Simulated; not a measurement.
## C₃H₈AlBO, SMILES [CH3][AlH][C]1(O)BC1: a single point in a Gaussian basis, step by step

Computed with an electronic-structure code through its Python package.

Input file `c3h8albo.xyz`:
```text
14

C     0.03790   -0.75070   -2.25670
Al   -0.20500   -1.30320   -0.37950
C     0.03340    0.01720    1.09160
O     0.16280   -0.42840    2.42370
B     1.17080    1.15170    0.82330
C    -0.42740    1.41000    0.95460
H    -0.22400   -1.54660   -2.94440
H    -0.66790    0.15350   -2.46750
H     1.03620   -0.35430   -2.40310
H    -0.71700   -2.77360   -0.03040
H    -0.83760   -0.77240    2.63020
H     2.29830    1.54290    0.71630
H    -0.93570    1.68680   -0.03470
H    -0.73790    1.93790    1.90550
```

Run as a notebook:

```python
import json
import warnings

import dft
```

```python
BASIS_SET = '6-31G*'
```

```python
warnings.simplefilter('ignore', dft.DeckWarning)
```

```python
molecule = dft.Crystal.molecule_from_extxyz('c3h8albo.xyz')
```

```python
job = (
    molecule.calculation()
    .basis(gaussian=BASIS_SET)
    .functional(dft.LibraryFunctional('B2GP-PLYP'))
)
print(job.to_yaml())
result = job.run(threads=1, backend='cpu')
data = result.report
```

    crystal:
      periodic: [false, false, false]
      atoms:
        - { symbol: C, position_ang: [0.0379, -0.7507, -2.2567] }
        - { symbol: Al, position_ang: [-0.205, -1.3032, -0.3795] }
        - { symbol: C, position_ang: [0.0334, 0.0172, 1.0916] }
        - { symbol: O, position_ang: [0.1628, -0.4284, 2.4237] }
        - { symbol: B, position_ang: [1.1708, 1.1517, 0.8233] }
        - { symbol: C, position_ang: [-0.4274, 1.41, 0.9546] }
        - { symbol: H, position_ang: [-0.224, -1.5466, -2.9444] }
        - { symbol: H, position_ang: [-0.6679, 0.1535, -2.4675] }
        - { symbol: H, position_ang: [1.0362, -0.3543, -2.4031] }
        - { symbol: H, position_ang: [-0.717, -2.7736, -0.0304] }
        - { symbol: H, position_ang: [-0.8376, -0.7724, 2.6302] }
        - { symbol: H, position_ang: [2.2983, 1.5429, 0.7163] }
        - { symbol: H, position_ang: [-0.9357, 1.6868, -0.0347] }
        - { symbol: H, position_ang: [-0.7379, 1.9379, 1.9055] }
    basis:
      gaussian:
        orbitals: "6-31G*"
    hamiltonian:
      xc:
        name: B2GP-PLYP

```python
data['free_energy_ev']
```

    -12544.91609315295

```python
type(result).__name__, type(data).__name__
```

    ('RunOutcome', 'dict')

```python
print(f'E = {data["free_energy_ev"]:.6f} eV = {data["free_energy_ev"] / 27.211386246:.7f} Ha')
print('converged:', data['converged'], ' doubts:', data['published_state_doubts'] or 'none')
```

    E = -12544.916093 eV = -461.0171632 Ha
    converged: True  doubts: none

```python
state = data['mean_field']['state']
print(f'mean field: {state["energy"]["hartree"]:.7f} Ha, <S^2> = {abs(state["spin_squared"]):.4f}, stability: {state.get("stability", {}).get("kind")}')
with open('c3h8albo.json', 'w') as handle:
    json.dump({k: data[k] for k in ('free_energy_ev', 'reference_energy_ev', 'n_occupied', 'n_virtual')}, handle, indent=1)
```

    mean field: -460.7230267 Ha, <S^2> = 0.0000, stability: minimum

`c3h8albo.json`, as written:
```json
{
 "free_energy_ev": -12544.91609315295,
 "reference_energy_ev": -12536.912230698701,
 "n_occupied": [
  16,
  16
 ],
 "n_virtual": [
  84,
  84
 ]
}
```

Reading the output:
- Total energies depend on the basis set; only differences at equal settings carry meaning.
- The geometry is a force-field or estimated start, not a minimum of this method, and the basis set is short of its limit.
- For a double hybrid the total adds scaled second-order correlation to the self-consistent reference.
- It ran for 8.4 s on 1 thread of Arm Neoverse V2, with other jobs on the host, peak memory 0.28 GiB.

(Lines on the test bed's own set-up are left out of the output.)
